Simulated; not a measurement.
**BaCeO3 (perovskite): how the settings move a single-point run**

Question: which choices in the input matter for BaCeO3 (perovskite)?

Computed with an electronic-structure code (reference: DFT PBE, scalar-relativistic, plane waves, PAW, unless a step's input says otherwise).

### Step 1. The structure to begin with

The structure is cubic, space group Pm-3m (No. 221). Conventional cell: a = 4.377 Å, b = 4.377 Å, c = 4.377 Å, α = 90.00°, β = 90.00°, γ = 90.00°. Ba (site symmetry m-3m) is surrounded by 12 O at 3.10 Å. Ce (site symmetry m-3m) has 6 O at 2.19 Å in its first shell of neighbours. Around O (site symmetry 4/mmm) lie 2 Ce at 2.19 Å and 4 Ba at 3.10 Å.

Structure file:

```
Ba Ce O
1.0
     4.37700    0.00000    0.00000
     0.00000    4.37700    0.00000
     0.00000    0.00000    4.37700
Ba Ce O
1 1 3
Direct
  0.00000 0.00000 0.00000
  0.50000 0.50000 0.50000
  0.00000 0.50000 0.50000
  0.50000 0.50000 0.00000
  0.50000 0.00000 0.50000
```

### Step 2. Baseline

Contents of input.yaml:

```yaml
crystal:
  lattice:
    - [4.3769977271, 0.0, 0.0]
    - [0.0, 4.3769977271, 0.0]
    - [0.0, 0.0, 4.3769977271]
  atoms:
    - { symbol: Ba, position: [0.0, 0.0, 0.0] }
    - { symbol: Ce, position: [0.5, 0.5, 0.5] }
    - { symbol: O, position: [0.0, 0.5, 0.5] }
    - { symbol: O, position: [0.5, 0.5, 0.0] }
    - { symbol: O, position: [0.5, 0.0, 0.5] }
basis:
  ecutwfc: 420
  ecutrho_ratio: 4
kpoints:
  mp_grid: { grid: [6, 6, 6] }
hamiltonian:
  xc: pbe
scf:
  occupations: { method: gaussian, width: 0.05 }
output:
  forces: true
  stress: true
  eigenvalues: true
```

Launch:

```
$ dft run input.yaml --threads 8 --pin off --max-ram 12288MiB --backend cpu --events-out ev --progress --plain --runs-dir out
```

### Step 3. Variant: mp_grid.grid [8, 8, 8], occupations.method tetrahedron, chi_scale 0.1, width left out

input.yaml: that of step 2 with these lines changed.

```diff
@@ -15,3 +15,3 @@
 kpoints:
-  mp_grid: { grid: [6, 6, 6] }
+  mp_grid: { grid: [8, 8, 8] }
 hamiltonian:
@@ -19,3 +19,4 @@
 scf:
-  occupations: { method: gaussian, width: 0.05 }
+  occupations: { method: tetrahedron }
+  initial_density: { chi_scale: 0.1 }
 output:
@@ -23,2 +24,5 @@
   stress: true
-  eigenvalues: true
+  write_density: true
+  write_potential: true
+  elf: true
+  volumetric_format: npy
```

### Step 4. Variant: occupations.method tetrahedron, width left out

input.yaml: that of step 2 with these lines changed.

```diff
@@ -19,3 +19,3 @@
 scf:
-  occupations: { method: gaussian, width: 0.05 }
+  occupations: { method: tetrahedron }
 output:
@@ -23,2 +23,5 @@
   stress: true
-  eigenvalues: true
+  write_density: true
+  write_potential: true
+  elf: true
+  volumetric_format: npy
```

### Step 5. Changed: ecutwfc 29.4 Ry, occupations.method fermi_dirac, occupations.width 0.005

input.yaml: that of step 2 with these lines changed.

```diff
@@ -12,3 +12,3 @@
 basis:
-  ecutwfc: 420
+  ecutwfc: "29.4 Ry"
   ecutrho_ratio: 4
@@ -19,3 +19,3 @@
 scf:
-  occupations: { method: gaussian, width: 0.05 }
+  occupations: { method: fermi_dirac, width: 0.005 }
 output:
@@ -23,2 +23 @@
   stress: true
-  eigenvalues: true
```

Q: Predict the outcome of this session. Wanted: for each run, ending; energy change; pressure; gap; force.

**Answer**, as computed:

```csv
run,ending,energy change,pressure (GPa),gap (eV),force (eV/Å),cycles,time
reference,converged,0,7.9,2.39,0.00,7,0.62 s
"1: mp_grid.grid [8, 8, 8], occupations.method tetrahedron, chi_scale 0.1, width left out",converged,0.0 meV/atom (σ→0),7.9,2.39,0.00,11,1.1 s
"2: occupations.method tetrahedron, width left out",converged,0.0 meV/atom (σ→0),7.9,2.39,0.00,11,0.81 s
"3: ecutwfc 29.4 Ry, occupations.method fermi_dirac, occupations.width 0.005",converged,+5.1 meV/atom (σ→0),7.9,2.39,0.00,6,0.56 s
```

Times don't compare one to one where runs were asked for different outputs or read a saved state (see the inputs); cycles may leave out searches for a lower state.

Residual by cycle in the longest SCF loop of each run; runs are numbered as in the table. The quantity is the density residual dr2, in eV.

```csv
cycle,reference,run 1,run 2,run 3
1,0.00744,7.29,7.29,0.00639
2,0.00197,1.61,1.61,0.002
3,5.4e-4,0.648,0.648,1.5e-4
4,2.9e-5,0.232,0.231,6.4e-6
5,2.2e-6,0.0256,0.0259,6.3e-7
6,1.9e-7,0.00517,0.0052,5.3e-8
7,1.0e-8,0.00252,0.00253,-
8,-,5.2e-4,5.2e-4,-
9,-,3.3e-6,4.0e-6,-
10,-,1.9e-7,2.1e-7,-
11,-,1.3e-8,1.2e-8,-
```

What this shows: Of the converged runs whose energies compare with the reference's, «ecutwfc 29.4 Ry, occupations.method fermi_dirac, occupations.width 0.005» moves the energy most (+5.1 meV/atom). Run 3 ran under the cutoff that the potentials recommend, as the log warns, so basis error is mixed into its values. The gap of the reference lacks spin-orbit coupling, though the cell holds Ba and Ce.

These are semilocal Kohn-Sham gaps, which aren't the measured quantity. Such gaps usually fall short of the measured ones. No run allows spin polarisation, though the cell holds Ce.

Run times: 4 timed runs behind this (inputs of 5 atoms) took 0.56 to 1.1 s of wall time each, on 8 threads of Arm Neoverse V2. Among them: PBE single point, 0.62 s. The hosts were shared, and the program was a development build.
